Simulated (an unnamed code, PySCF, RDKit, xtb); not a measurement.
# Which structure has the formula CH4KNO?, part 2 of 2

Only the formula CH4KNO is given. Aim: find the structure of lowest free energy at 298.15 K, then its properties.

xtb, the unnamed code and PySCF; isolated molecules. The steps go on from the part before.

## (11) The ranking

Energies in kcal/mol from c458a; G adds the thermal terms to the CCSD(T)/def2-TZVP energy.

```csv
label,SMILES,spin,PBE0-D3(BJ)/def2-SVP,HF/def2-TZVP,MP2/def2-TZVP,CCSD(T)/def2-TZVP,G,share at equilibrium,T1
c458a,[CH2]1[NH2][K][O]1 ‡,singlet,0.0,0.0,0.0,0.0,0.0,100.0 %,0.013
c902,[CH2]1[NH][K][OH]1 ‡,singlet,17.3,18.2,14.6,14.9,13.8,< 0.1 %,0.014
```

‡ marks the bonded skeleton alone, with all bonds drawn single: no Lewis structure was assigned that passes a check against the bond lengths.

Lowest found: c458a, `[CH2]1[NH2][K][O]1` ‡, a singlet of point group C1. Bond lengths: C1–K2 2.972 Å, C1–N3 1.534 Å, K2–N3 2.717 Å, C1–O4 1.318 Å, K2–O4 2.345 Å, N3–H5 1.022 Å, N3–H6 1.022 Å, C1–H7 1.128 Å, C1–H8 1.130 Å. Some angles: C1–K2–N3 30.9°, C1–K2–O4 25.4°, N3–K2–O4 55.3°, K2–C1–N3 65.3°, K2–C1–O4 49.7°, N3–C1–O4 112.4°, C1–N3–K2 83.8°, C1–O4–K2 105.0°, K2–C1–H7 143.8°, K2–C1–H8 111.5°.

```xyz
8

C     0.2475   -2.3657    0.0580
K    -0.7557   -2.0088    2.8325
N    -1.0536   -1.5612    0.1693
O     0.5132   -3.0455    1.1550
H    -1.8219   -2.1517   -0.1566
H    -1.0365   -0.7762   -0.4845
H     0.1479   -2.9966   -0.8721
H     1.0025   -1.5701   -0.2160
```

‡ marks the bonded skeleton alone, with all bonds drawn single: no Lewis structure was assigned that passes a check against the bond lengths.

## (12) Density, orbitals and dipole (PBE0/def2-TZVPD)

Input file input.yaml:

```yaml
crystal:
  periodic: [false, false, false]
  atoms:
    - {symbol: C, position_ang: [0.247491, -2.365651, 0.057957]}
    - {symbol: K, position_ang: [-0.755694, -2.008792, 2.832523]}
    - {symbol: N, position_ang: [-1.053571, -1.561177, 0.169321]}
    - {symbol: O, position_ang: [0.513236, -3.045508, 1.155048]}
    - {symbol: H, position_ang: [-1.821924, -2.151653, -0.156613]}
    - {symbol: H, position_ang: [-1.036518, -0.776160, -0.484515]}
    - {symbol: H, position_ang: [0.147917, -2.996565, -0.872116]}
    - {symbol: H, position_ang: [1.002547, -1.570125, -0.215970]}
basis:
  gaussian:
    orbitals: def2-TZVPD
total_charge: 0
hamiltonian:
  xc: pbe0
output: {forces: true, orbitals: {seedname: orbitals}}
```

The run is started by

```console
$ dft run input.yaml --threads 2 --pin off --max-ram 4350MiB --events-out events.jsonl --progress --plain --runs-dir runs
```

What it wrote, shortened:

```text
Warning: RAYON_NUM_THREADS=2 ignored (pool sized by the plan → 2); use --threads N
Functional definition: PBE0
  name "PBE0"
[...]
1116 factors; their error is unknown
[...]
mean field -20956.57871149 eV, -770.1400627680 hartree, gradient 2.2e-5 eV, S^2 0.000000; 0 other end points of the search recorded, 0 dependent functions left out
[...]
reference -20956.57875534 eV, -770.1400643796 hartree; 22, 22 occupied and 164, 164 virtual orbitals, 1116 factors
Total energy: -20956.57875534 eV, -770.1400643796 hartree
Atom 0 at     0.247491    -2.365651     0.057957 Å, force     0.072599     0.322328    -0.806634 eV/Å
Atom 1 at    -0.755694    -2.008792     2.832523 Å, force    -0.070863     0.067912     0.139559 eV/Å
Atom 2 at    -1.053571    -1.561177     0.169321 Å, force    -0.260151     0.007590    -0.203614 eV/Å
Atom 3 at     0.513236    -3.045508     1.155048 Å, force     0.107765    -0.193523     0.103370 eV/Å
Atom 4 at    -1.821924    -2.151653    -0.156613 Å, force     0.183799     0.111246     0.107967 eV/Å
Atom 5 at    -1.036518    -0.776160    -0.484515 Å, force     0.059361    -0.178360     0.162604 eV/Å
Atom 6 at     0.147917    -2.996565    -0.872116 Å, force     0.055785     0.108936     0.334059 eV/Å
Atom 7 at     1.002547    -1.570125    -0.215970 Å, force    -0.148295    -0.246129     0.162688 eV/Å
Dipole moment:    -0.841129     0.611290     1.072391 e Å
```

It took 9.6 s on 2 threads of Intel Xeon at 2.50GHz (Skylake/Cascade Lake), shared host.

## (13) Frequencies after a tight-binding relaxation (GFN2-xTB)

Input file start.xyz:

```xyz
8
c458a
C      0.247491    -2.365651     0.057957
K     -0.755694    -2.008792     2.832523
N     -1.053571    -1.561177     0.169321
O      0.513236    -3.045508     1.155048
H     -1.821924    -2.151653    -0.156613
H     -1.036518    -0.776160    -0.484515
H      0.147917    -2.996565    -0.872116
H      1.002547    -1.570125    -0.215970
```

The run is started by

```console
$ xtb start.xyz --gfn 2 --ohess tight
```

What it wrote, shortened:

```text
* xtb version 6.7.1
[...]
          :  # basis functions                  20          :
[...]
          :  # electrons                        20          :
[...]
          :  Hamiltonian                  GFN2-xTB          :
[...]
          :  net charge                          0          :
          :  unpaired electrons                  0          :
[...]
   *** convergence criteria satisfied after 15 iterations ***
[...]
   *** GEOMETRY OPTIMIZATION CONVERGED AFTER 11 ITERATIONS ***
[...]
   *** convergence criteria satisfied after 3 iterations ***
[...]
         ::                     SUMMARY                     ::
         :::::::::::::::::::::::::::::::::::::::::::::::::::::
         :: total energy             -11.362584621259 Eh    ::
         :: gradient norm              0.000123419244 Eh/a0 ::
         :: HOMO-LUMO gap              0.977149671174 eV    ::
         ::.................................................::
         :: SCC energy               -11.451946427162 Eh    ::
         :: -> isotropic ES            0.128152054230 Eh    ::
         :: -> anisotropic ES          0.000295067374 Eh    ::
         :: -> anisotropic XC          0.002380200017 Eh    ::
         :: -> dispersion             -0.003491104758 Eh    ::
         :: repulsion energy           0.089361805903 Eh    ::
         :: add. restraining           0.000000000000 Eh    ::
         :: total charge              -0.000000000000 e     ::
         :::::::::::::::::::::::::::::::::::::::::::::::::::::
[...]
        10        2.0000           -0.3008340              -8.1861 (HOMO)
        11                         -0.2649245              -7.2090 (LUMO)
[...]
     #   Z          covCN         q      C6AA      α(0)
     1   6 C        4.310     0.209    17.254     5.899
     2  19 K        2.113     0.691   153.856    39.299
     3   7 N        3.288    -0.395    30.205     8.163
     4   8 O        1.499    -0.687    27.479     7.069
     5   1 H        0.931     0.143     1.438     1.875
     6   1 H        0.860     0.141     1.460     1.893
     7   1 H        0.920    -0.049     4.066     3.154
     8   1 H        0.939    -0.054     4.186     3.199
[...]
          | TOTAL ENERGY              -11.362584621259 Eh   |
          | TOTAL ENTHALPY            -11.301333033691 Eh   |
          | TOTAL FREE ENERGY         -11.337048462764 Eh   |
          | GRADIENT NORM               0.000123417726 Eh/α |
[...]
```

## (14) Electronic excitations (TD-PBE0/def2-SVPD)

An in-house driver calls PySCF's response routines at TD-PBE0/def2-SVPD; it has no typed input.

What it wrote:

```text
coarse grid: 8128 points
cycle   1  E = -769.6742112812  dE =  2.544e-01  |g| = 9.304e-01  |ddm| = 3.006e+00
cycle   2  E = -765.1633813631  dE =  4.511e+00  |g| = 3.011e+00  |ddm| = 8.186e+00
cycle   3  E = -769.8033008737  dE = -4.640e+00  |g| = 4.849e-01  |ddm| = 7.978e+00
cycle   4  E = -769.8454615293  dE = -4.216e-02  |g| = 2.981e-01  |ddm| = 5.952e-01
cycle   5  E = -769.8643618779  dE = -1.890e-02  |g| = 7.524e-02  |ddm| = 3.722e-01
cycle   6  E = -769.8652979342  dE = -9.361e-04  |g| = 3.246e-02  |ddm| = 8.668e-02
cycle   7  E = -769.8655217462  dE = -2.238e-04  |g| = 4.658e-03  |ddm| = 3.490e-02
cycle   8  E = -769.8655270567  dE = -5.311e-06  |g| = 9.517e-04  |ddm| = 6.616e-03
final grid: 67576 points
cycle   9  E = -769.8820071330  dE = -1.662e-05  |g| = 9.606e-03  |ddm| = 4.955e-02
cycle  10  E = -769.8819695999  dE =  3.753e-05  |g| = 1.693e-02  |ddm| = 2.123e-02
cycle  11  E = -769.8820244266  dE = -5.483e-05  |g| = 1.088e-03  |ddm| = 1.363e-02
cycle  12  E = -769.8820247098  dE = -2.832e-07  |g| = 1.811e-04  |ddm| = 1.165e-03
cycle  13  E = -769.8820247169  dE = -7.120e-09  |g| = 7.082e-05  |ddm| = 2.770e-04
cycle  14  E = -769.8820247179  dE = -9.495e-10  |g| = 2.607e-05  |ddm| = 8.187e-05
converged SCF energy = -769.8820247179

Static polarisability (au): isotropic 47.898, principal 40.477 48.063 55.155

Singlet excitations
state   eV       nm        f      main configurations
  1   2.8971    428.0   0.00759   H->L 0.98
  2   3.4794    356.3   0.03382   H-1->L 0.98
  3   3.9499    313.9   0.00274   H->L+1 0.96
  4   4.0296    307.7   0.00519   H->L+2 0.96
  5   4.2558    291.3   0.00331   H->L+3 0.94
  6   4.5275    273.8   0.02907   H-1->L+1 0.92
  7   4.5684    271.4   0.02277   H-1->L+2 0.93
  8   4.8052    258.0   0.00907   H-1->L+3 0.95

Triplet excitations (Tamm-Dancoff, eV): 2.8516 3.3396 3.9083
```

The roots found:

```csv
excited state,energy (eV),strength
1,2.897,0.0076
2,3.479,0.0338
3,3.950,0.0027
4,4.030,0.0052
5,4.256,0.0033
6,4.527,0.0291
7,4.568,0.0228
8,4.805,0.0091
```

## (15) NMR shieldings (GIAO PBE0/pcSseg-1)

An in-house driver calls PySCF's response routines at GIAO PBE0/pcSseg-1; it has no typed input.

What it wrote:

```text
coarse grid: 8128 points
cycle   1  E = -769.7785835248  dE =  2.684e-01  |g| = 9.703e-01  |ddm| = 2.354e+00
cycle   2  E = -766.2422671345  dE =  3.536e+00  |g| = 3.093e+00  |ddm| = 4.877e+00
cycle   3  E = -769.9333757720  dE = -3.691e+00  |g| = 3.880e-01  |ddm| = 4.745e+00
cycle   4  E = -769.9572049257  dE = -2.383e-02  |g| = 2.696e-01  |ddm| = 4.726e-01
cycle   5  E = -769.9716799191  dE = -1.447e-02  |g| = 4.807e-02  |ddm| = 1.971e-01
cycle   6  E = -769.9720162733  dE = -3.364e-04  |g| = 2.347e-02  |ddm| = 4.686e-02
cycle   7  E = -769.9721246621  dE = -1.084e-04  |g| = 3.834e-03  |ddm| = 1.687e-02
cycle   8  E = -769.9721280076  dE = -3.346e-06  |g| = 7.814e-04  |ddm| = 3.321e-03
final grid: 67576 points
cycle   9  E = -769.9881422078  dE = -1.392e-05  |g| = 1.019e-02  |ddm| = 1.486e-02
cycle  10  E = -769.9881071283  dE =  3.508e-05  |g| = 1.712e-02  |ddm| = 1.830e-02
cycle  11  E = -769.9881599615  dE = -5.283e-05  |g| = 1.321e-03  |ddm| = 1.323e-02
cycle  12  E = -769.9881603146  dE = -3.531e-07  |g| = 2.872e-04  |ddm| = 1.377e-03
cycle  13  E = -769.9881603324  dE = -1.778e-08  |g| = 6.497e-05  |ddm| = 2.647e-04
cycle  14  E = -769.9881603330  dE = -6.232e-10  |g| = 3.108e-05  |ddm| = 5.849e-05
converged SCF energy = -769.9881603330

GIAO shielding tensors (ppm)
atom      isotropic    diamagn.    paramagn.     s11        s22        s33       span
  0 C      100.240     238.514    -138.274     70.779     93.024    136.917     66.138
  1 K     1229.339    1327.238     -97.900   1176.942   1215.395   1295.679    118.737
  2 N      195.324     311.333    -116.009    153.776    186.567    245.630     91.854
  3 O      157.368     393.301    -235.934    -52.257    185.439    338.921    391.178
  4 H       30.439      30.097       0.341     26.595     27.204     37.516     10.921
  5 H       29.960      31.246      -1.286     25.021     26.831     38.028     13.007
  6 H       25.140      26.648      -1.508     19.362     25.226     30.831     11.469
  7 H       25.688      28.695      -3.007     20.597     25.334     31.134     10.537
```

Isotropic shieldings (absolute, not shifts):

```csv
atoms,shielding (ppm)
C1,100.2
K2,1229.3
N3,195.3
O4,157.4
H5,30.44
H6,29.96
H7,25.14
H8,25.69
```

## (16) The cation at the same geometry (PBE0/def2-TZVPD)

input.yaml, as its differences from that of step 12:

```diff
@@ -5,3 +5,3 @@
     - {symbol: K, position_ang: [-0.755694, -2.008792, 2.832523]}
-    - {symbol: N, position_ang: [-1.053571, -1.561177, 0.169321]}
+    - {symbol: "N", position_ang: [-1.053571, -1.561177, 0.169321]}
     - {symbol: O, position_ang: [0.513236, -3.045508, 1.155048]}
@@ -14,5 +14,7 @@
     orbitals: def2-TZVPD
-total_charge: 0
+total_charge: 1
+magnetization:
+  spin_polarized: true
+  initial_magnetization: 1
 hamiltonian:
   xc: pbe0
-output: {forces: true, orbitals: {seedname: orbitals}}
```

The run is started by

```console
$ dft run input.yaml --threads 2 --pin off --max-ram 4350MiB --events-out events.jsonl --progress --plain --runs-dir runs
```

What it wrote:

```text
Warning: RAYON_NUM_THREADS=2 ignored (pool sized by the plan → 2); use --threads N
[... 2 set-up lines as earlier in the session ...]
  parameter a = 0.25
  parameter kappa = 0.804
  parameter beta = 0.06672455060314922
  exchange = (1 - a)*pbe_x(kappa = kappa, mu = beta*pi^2/3) + a*exact_x
  correlation = pbe_c(beta = beta)
1116 factors; their error is unknown
mean field evaluation 1: about -20932.7562 eV, gradient 6.6e1 eV
mean field evaluation 2: about -20870.8699 eV, gradient 1.2e2 eV
mean field evaluation 4: about -20948.2280 eV, gradient 1.9e1 eV
mean field evaluation 8: about -20949.6399 eV, gradient 4.7e-1 eV
mean field evaluation 16: about -20949.7293 eV, gradient 1.8e-2 eV
mean field evaluation 32: about -20949.7293 eV, gradient 9.9e-6 eV
mean field -20949.72932914 eV, -769.8883526093 hartree, gradient 9.9e-6 eV, S^2 0.755921; 2 other end points of the search recorded, 0 dependent functions left out
reference -20949.72936858 eV, -769.8883540587 hartree; 22, 21 occupied and 164, 165 virtual orbitals, 1116 factors
Total energy: -20949.72936858 eV, -769.8883540587 hartree
```

It took 30 s on 2 threads of Intel Xeon at 2.50GHz (Skylake/Cascade Lake), shared host; peak memory 0.73 GiB.

Difference from the parent: 6.85 eV.

## (17) The anion at the same geometry (PBE0/def2-TZVPD)

Input file input.yaml:

```yaml
crystal:
  periodic: [false, false, false]
  atoms:
    - {symbol: C, position_ang: [0.247491, -2.365651, 0.057957]}
    - {symbol: K, position_ang: [-0.755694, -2.008792, 2.832523]}
    - {symbol: N, position_ang: [-1.053571, -1.561177, 0.169321]}
    - {symbol: O, position_ang: [0.513236, -3.045508, 1.155048]}
    - {symbol: H, position_ang: [-1.821924, -2.151653, -0.156613]}
    - {symbol: H, position_ang: [-1.036518, -0.776160, -0.484515]}
    - {symbol: H, position_ang: [0.147917, -2.996565, -0.872116]}
    - {symbol: H, position_ang: [1.002547, -1.570125, -0.215970]}
basis:
  gaussian: {orbitals: def2-TZVPD}
scf: {lower_state_search: "off"}
total_charge: -1
hamiltonian: {xc: {name: PBE0}}
magnetization: {spin_polarized: true, initial_magnetization: 1}
```

The run is started by

```console
$ dft run input.yaml --threads 2 --pin off --max-ram 4350MiB --events-out events.jsonl --progress --plain --runs-dir runs
```

What it wrote, shortened:

```text
Warning: RAYON_NUM_THREADS=2 ignored (pool sized by the plan → 2); use --threads N
[... 2 set-up lines as earlier in the session ...]
[...]
1116 factors; their error is unknown
[...]
mean field -20956.80569919 eV, -770.1484044120 hartree, gradient 2.7e-6 eV, S^2 0.750036; 0 other end points of the search recorded, 0 dependent functions left out
reference -20956.80576035 eV, -770.1484066596 hartree; 23, 22 occupied and 163, 164 virtual orbitals, 1116 factors
Total energy: -20956.80576035 eV, -770.1484066596 hartree
Checks for a lower state left out: stability, starts, cluster_reference, orbital_swaps, neighbouring_geometries, increment
```

Run time: 9.9 s. Hardware: 2 threads of Intel Xeon at 2.50GHz (Skylake/Cascade Lake), shared host.

Parent less the species with the added electron: 0.23 eV.

## (18) The triplet at the same geometry (PBE0/def2-TZVPD)

input.yaml, as its differences from that of step 17:

```diff
@@ -12,6 +12,8 @@
 basis:
-  gaussian: {orbitals: def2-TZVPD}
-scf: {lower_state_search: "off"}
-total_charge: -1
-hamiltonian: {xc: {name: PBE0}}
-magnetization: {spin_polarized: true, initial_magnetization: 1}
+  gaussian:
+    orbitals: def2-TZVPD
+magnetization:
+  spin_polarized: true
+  initial_magnetization: 2
+hamiltonian:
+  xc: {name: PBE0}
```

The run is started by

```console
$ dft run input.yaml --threads 2 --pin off --max-ram 4350MiB --events-out events.jsonl --progress --plain --runs-dir runs
```

What it wrote, shortened:

```text
Warning: RAYON_NUM_THREADS=2 ignored (pool sized by the plan → 2); use --threads N
[... 7 set-up lines as earlier in the session ...]
1116 factors; their error is unknown
mean field evaluation 1: about -20943.5239 eV, gradient 4.5e1 eV
mean field evaluation 2: about -20925.8850 eV, gradient 7.5e1 eV
mean field evaluation 4: about -20952.8274 eV, gradient 6.9e0 eV
mean field evaluation 8: about -20953.0759 eV, gradient 1.7e-1 eV
mean field evaluation 16: about -20953.1635 eV, gradient 8.0e-3 eV
mean field evaluation 32: about -20952.2842 eV, gradient 3.7e0 eV
mean field -20953.16352888 eV, -770.0145571218 hartree, gradient 2.6e-5 eV, S^2 2.005893; 8 other end points of the search recorded, 0 dependent functions left out
reference -20953.16357596 eV, -770.0145588522 hartree; 23, 21 occupied and 163, 165 virtual orbitals, 1116 factors
Total energy: -20953.16357596 eV, -770.0145588522 hartree
```

Run time: 42 s. Hardware: 2 threads of Intel Xeon at 2.50GHz (Skylake/Cascade Lake), shared host; peak memory 0.74 GiB.

It lies 3.42 eV above the singlet.

## (19) Stability of the closed-shell solution (PBE0/def2-SVP)

Input file mol.xyz:

```xyz
8
CH4KNO
C      0.247491    -2.365651     0.057957
K     -0.755694    -2.008792     2.832523
N     -1.053571    -1.561177     0.169321
O      0.513236    -3.045508     1.155048
H     -1.821924    -2.151653    -0.156613
H     -1.036518    -0.776160    -0.484515
H      0.147917    -2.996565    -0.872116
H      1.002547    -1.570125    -0.215970
```

Input file calc.py:

```python
from pyscf import gto, dft

system = gto.M(
    atom='mol.xyz',
    spin=0,
    basis='def2-svp',
    charge=0,
    max_memory=3100,
    verbose=3,
)

myscf = dft.RKS(system)
myscf.xc = 'pbe0'
myscf = myscf.density_fit(auxbasis='def2-universal-jkfit')
myscf.max_cycle = 100
myscf.grids.level = 3
myscf.kernel()
if not myscf.converged:
    myscf = myscf.newton().run(myscf.mo_coeff, myscf.mo_occ)

etot = myscf.e_tot
print('E(%s) = %.9f' % ('PBE0', etot))
mo_i, mo_e, stable_i, stable_e = myscf.stability(internal=True, external=True, return_status=True)
print('stable: internal', stable_i, 'external', stable_e)
```

The run is started by

```console
$ OMP_NUM_THREADS=2 python calc.py
```

What it wrote:

```text
converged SCF energy = -769.859579595628
E(PBE0) = -769.859579596
<class 'pyscf.df.df_jk.DFRKS'> wavefunction is stable in the internal stability analysis
<class 'pyscf.df.df_jk.DFRKS'> wavefunction is stable in the real -> complex stability analysis
<class 'pyscf.df.df_jk.DFRKS'> wavefunction is stable in the RHF/RKS -> UHF/UKS stability analysis
stable: internal True external True
```

## (20) Outcome

What follows sums up all 2 parts.

| quantity | value |
| --- | --- |
| lowest structure found | [CH2]1[NH2][K][O]1 ‡, singlet, C1 |
| next finalist | [CH2]1[NH][K][OH]1 ‡, singlet, 13.8 kcal/mol higher in G |
| share at equilibrium, among the finalists | 100.0 % |
| funnel | 80 starts, 50 minima at GFN2-xTB, 12 screening runs, 3 relaxed, 2 ranked |
| harmonic wavenumbers, lowest and highest (PBE0-D3(BJ)/def2-SVP) | 107 and 3572 cm⁻¹ |
| rotational constants, same geometry | 0.333, 0.116, 0.08928 cm⁻¹ |
| dipole moment (PBE0/def2-TZVPD) | 7.17 D |
| HOMO energy (PBE0/def2-TZVPD) | -4.65 eV |
| LUMO energy (PBE0/def2-TZVPD) | -0.84 eV |
| HOMO–LUMO gap (PBE0/def2-TZVPD) | 3.81 eV |
| lowest excitation (TD-PBE0/def2-SVPD) | 2.90 eV (f = 0.008) |
| strongest of the states computed, same level | 3.48 eV (f = 0.034) |
| lowest triplet excitation, same level, Tamm-Dancoff | 2.85 eV |
| vertical ionisation energy | 6.85 eV |
| vertical electron affinity | 0.23 eV |
| vertical triplet less singlet | +3.42 eV |

What this shows: The search ends on `[CH2]1[NH2][K][O]1` ‡. Among the finalists first place is clear (13.8 kcal/mol); structures outside the list aren't covered. PBE0-D3(BJ)/def2-SVP, HF/def2-TZVP and MP2/def2-TZVP already put its bonding pattern lowest among the structures in one piece. The search is not exhaustive (a finite list of starts, one conformer a finalist), so a lower isomer can't be ruled out. Patterns outside the rules of the enumeration were met only by chance. Bonds to the alkali or alkaline-earth atom are largely ionic, and its place along soft bends is ill-defined.

‡ marks the bonded skeleton alone, with all bonds drawn single: no Lewis structure was assigned that passes a check against the bond lengths.
